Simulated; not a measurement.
# Cd2TeSe: the cost of one run

Computed with an electronic-structure code (DFT PBE, scalar-relativistic, plane waves, PAW, unless a step's input says otherwise).

2 further runs of the same task are left out: 1 that didn't finish, 1 set aside as unsound or not needed.

## 1. The starting structure

It takes space group I4/mmm (No. 139, tetragonal). Conventional cell: a = 6.496 Å, b = 6.496 Å, c = 6.419 Å, α = 90.00°, β = 90.00°, γ = 90.00°. Around Cd (site symmetry -4m2) lie 2 Cd at 3.21 Å and 4 Te at 3.62 Å and 4 Se at 3.62 Å. Around Te (site symmetry 4/mmm) lie 2 Se at 3.21 Å and 8 Cd at 3.62 Å. Se (site symmetry 4/mmm) is surrounded by 2 Te at 3.21 Å and 8 Cd at 3.62 Å.

As a file:

```cif
data_structure
_symmetry_space_group_name_H-M 'P 1'
_symmetry_Int_Tables_number 1
_cell_length_a 5.6035
_cell_length_b 5.6035
_cell_length_c 5.6035
_cell_angle_alpha 109.154
_cell_angle_beta 109.154
_cell_angle_gamma 110.108
_cell_volume 135.43
loop_
_atom_site_label
_atom_site_type_symbol
_atom_site_fract_x
_atom_site_fract_y
_atom_site_fract_z
_atom_site_occupancy
Cd1 Cd 0.75000 0.25000 0.50000 1
Cd2 Cd 0.25000 0.75000 0.50000 1
Te1 Te 0.00000 0.00000 0.00000 1
Se1 Se 0.50000 0.50000 0.00000 1
```

The cell is invented: random cell by space group and Wyckoff sites (I4/mmm, No. 139). The dimensions are guesses.

## 2. A first look at the guess

Contents of input.yaml:

```yaml
crystal:
  lattice:
    - [-3.24786304, 3.24786304, 3.20971338]
    - [3.24786304, -3.24786304, 3.20971338]
    - [3.24786304, 3.24786304, -3.20971338]
  atoms:
    - { symbol: Cd, position: [0.75, 0.25, 0.5] }
    - { symbol: Cd, position: [0.25, 0.75, 0.5] }
    - { symbol: Te, position: [0.0, 0.0, 0.0] }
    - { symbol: Se, position: [0.5, 0.5, 0.0] }
basis:
  ecutwfc: 420
kpoints:
  mp_grid: { grid: [4, 4, 4] }
hamiltonian:
  xc: pbe
scf:
  occupations: { method: gaussian, width: 0.1 }
  lower_state_search: "off"
output:
  forces: true
  stress: true
  eigenvalues: true
```

On the command line:

```sh
> dft run input.yaml --threads 1 --pin off --max-ram 2560MiB --backend cpu --events-out ev --progress --plain --runs-dir out
```

What time and memory should one allow on 1 thread of Intel Xeon at 2.70GHz, shared host?

About 5.6 s, with a peak of 0.45 GiB.
